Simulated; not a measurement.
# CH7FOSi2: vertical energies of changing the electron count

What does it cost to change the electron count of CH7FOSi2? Wanted for CH7FOSi2: vertical energies of changing the electron count.

Computed with an electronic-structure code through its Python package. Level of theory: PBE/def2-SVPD.

### 1 The system

Bond lengths: O1–Si2 1.662 Å, Si2–Si3 2.280 Å, Si3–C4 1.880 Å, C4–F5 1.372 Å, O1–H6 1.026 Å, Si2–H7 1.469 Å, Si2–H8 1.490 Å, Si3–H9 1.504 Å, Si3–H10 1.530 Å, C4–H11 1.107 Å, C4–H12 1.040 Å. Angles (14 of 19 angles, heavy atoms first): O1–Si2–Si3 109.7°, Si2–Si3–C4 111.0°, Si3–C4–F5 107.0°, O1–Si2–H7 109.0°, O1–Si2–H8 110.0°, Si3–Si2–H7 108.8°, Si3–Si2–H8 109.2°, Si2–O1–H6 112.5°, Si2–Si3–H9 111.8°, Si2–Si3–H10 111.3°, C4–Si3–H9 109.6°, C4–Si3–H10 109.8°, Si3–C4–H11 106.9°, Si3–C4–H12 113.5°.

No structure file is read: the coordinates are typed or built in the script.

### 2 The script

ip.py reads:

```python
# -*- coding: utf-8 -*-
import dft as az

BASIS_SET = 'def2-SVPD'
XC = 'pbe'


def energy_of(molecule, charge=0, unpaired=0):
    calc = (
        molecule.calculation()
        .basis(gaussian=BASIS_SET)
        .functional(XC)
    )
    if charge:
        calc = calc.charge(charge)
    if unpaired:
        calc = calc.spin('collinear', total=unpaired)
    report = calc.run(threads=1, pin='off').report
    if report['published_state_doubts']:
        print('  doubts:', report['published_state_doubts'])
    return report['free_energy_ev']

geometry = (
    az.Crystal.molecule()
    .atom('O', (-2.2345, -0.6982, 1.5377))
    .atom('Si', (-1.4794, -0.1446, 0.1647))
    .atom('Si', (0.7818, -0.2252, 0.4442))
    .atom('C', (1.6744, 0.2596, -1.138))
    .atom('F', (1.2206, 1.5054, -1.4898))
    .atom('H', (-2.6375, 0.0614, 2.0975))
    .atom('H', (-1.847, -1.0096, -0.9646))
    .atom('H', (-1.8891, 1.2614, -0.1112))
    .atom('H', (1.2412, -1.5877, 0.8851))
    .atom('H', (1.2325, 0.6812, 1.5919))
    .atom('H', (1.3031, -0.4126, -1.9354))
    .atom('H', (2.7109, 0.2536, -1.0482))
)

parent = energy_of(geometry, 0, 0)
cation = energy_of(geometry, 1, 1)
print(f'E(N)   = {parent:.5f} eV')
print(f'E(N-1) = {cation:.5f} eV  (1 unpaired)')
print(f'vertical ionisation energy {cation - parent:.3f} eV')
anion = energy_of(geometry, -1, 1)
print(f'E(N+1) = {anion:.5f} eV  (1 unpaired)')
print(f'vertical electron affinity {parent - anion:.3f} eV' + ('' if anion < parent else ' (unbound in this basis)'))
print(f'fundamental gap IP - EA = {cation + anion - 2 * parent:.3f} eV')
```

### 3 The input behind the calls

The engine receives this input (first run):

```yaml
crystal:
  periodic: [false, false, false]
  atoms:
    - { symbol: O, position_ang: [-2.2345, -0.6982, 1.5377] }
    - { symbol: Si, position_ang: [-1.4794, -0.1446, 0.1647] }
    - { symbol: Si, position_ang: [0.7818, -0.2252, 0.4442] }
    - { symbol: C, position_ang: [1.6744, 0.2596, -1.138] }
    - { symbol: F, position_ang: [1.2206, 1.5054, -1.4898] }
    - { symbol: H, position_ang: [-2.6375, 0.0614, 2.0975] }
    - { symbol: H, position_ang: [-1.847, -1.0096, -0.9646] }
    - { symbol: H, position_ang: [-1.8891, 1.2614, -0.1112] }
    - { symbol: H, position_ang: [1.2412, -1.5877, 0.8851] }
    - { symbol: H, position_ang: [1.2325, 0.6812, 1.5919] }
    - { symbol: H, position_ang: [1.3031, -0.4126, -1.9354] }
    - { symbol: H, position_ang: [2.7109, 0.2536, -1.0482] }
basis:
  gaussian:
    orbitals: def2-SVPD
hamiltonian:
  xc: pbe
```

### 4 Running it

Command:

```bash
$ python ip.py
```

Log:

```text
E(N)   = -21647.01332 eV
E(N-1) = -21637.62551 eV  (1 unpaired)
vertical ionisation energy 9.388 eV
E(N+1) = -21646.51502 eV  (1 unpaired)
vertical electron affinity -0.498 eV (unbound in this basis)
fundamental gap IP - EA = 9.886 eV
```

Wall time 43 s (1 thread of Arm Neoverse V1, shared host); peak memory 0.39 GiB.

### 5 Inputs of later runs

The engine's inputs for the other runs:

Run 2, against run 1:

```diff
@@ -20,0 +21,4 @@
+magnetization:
+  spin_polarized: true
+  initial_magnetization: 1.0
+total_charge: 1.0
```

Run 3, against run 1:

```diff
@@ -20,0 +21,4 @@
+magnetization:
+  spin_polarized: true
+  initial_magnetization: 1.0
+total_charge: -1.0
```

### 6 Run by run

From the records of these 3 runs:

```csv
run,system,unpaired or total moment,energy (eV),<S²>,SCF cycles,CPU time (s)
1,CH7FOSi2,not set,-21647.0133,0.00,18,6
2,"CH7FOSi2, charge +1",1,-21637.6255,0.75,40,19
3,"CH7FOSi2, charge -1",1,-21646.5150,0.75,34,18
```

Totals carry meaning only in balanced differences at one level of theory.

### 7 Results

| quantity | value |
| --- | --- |
| vertical ionisation energy | 9.388 eV |
| vertical electron affinity | -0.498 eV |
| runs compared | 3 |

**Reading.** The ionisation energy is a difference of two total energies at the neutral geometry. The added electron isn't bound in this basis, so the negative affinity reflects the basis as much as the molecule. At this unrelaxed geometry removing an electron costs 9.39 eV and an added one is unbound in this basis (by 0.50 eV). Caveats:
- The geometry is a force-field or estimated start, not a minimum of this method, and the basis set is short of its limit. All parts are taken at fixed geometry, without zero-point energy. At an unrelaxed start these energies can be a whole eV from those at the minimum, and a small affinity can change sign.
- A negative electron affinity means that the anion is unbound here; its size hangs on the basis and tends to about zero as the basis grows, and so does its part in any gap built on it.
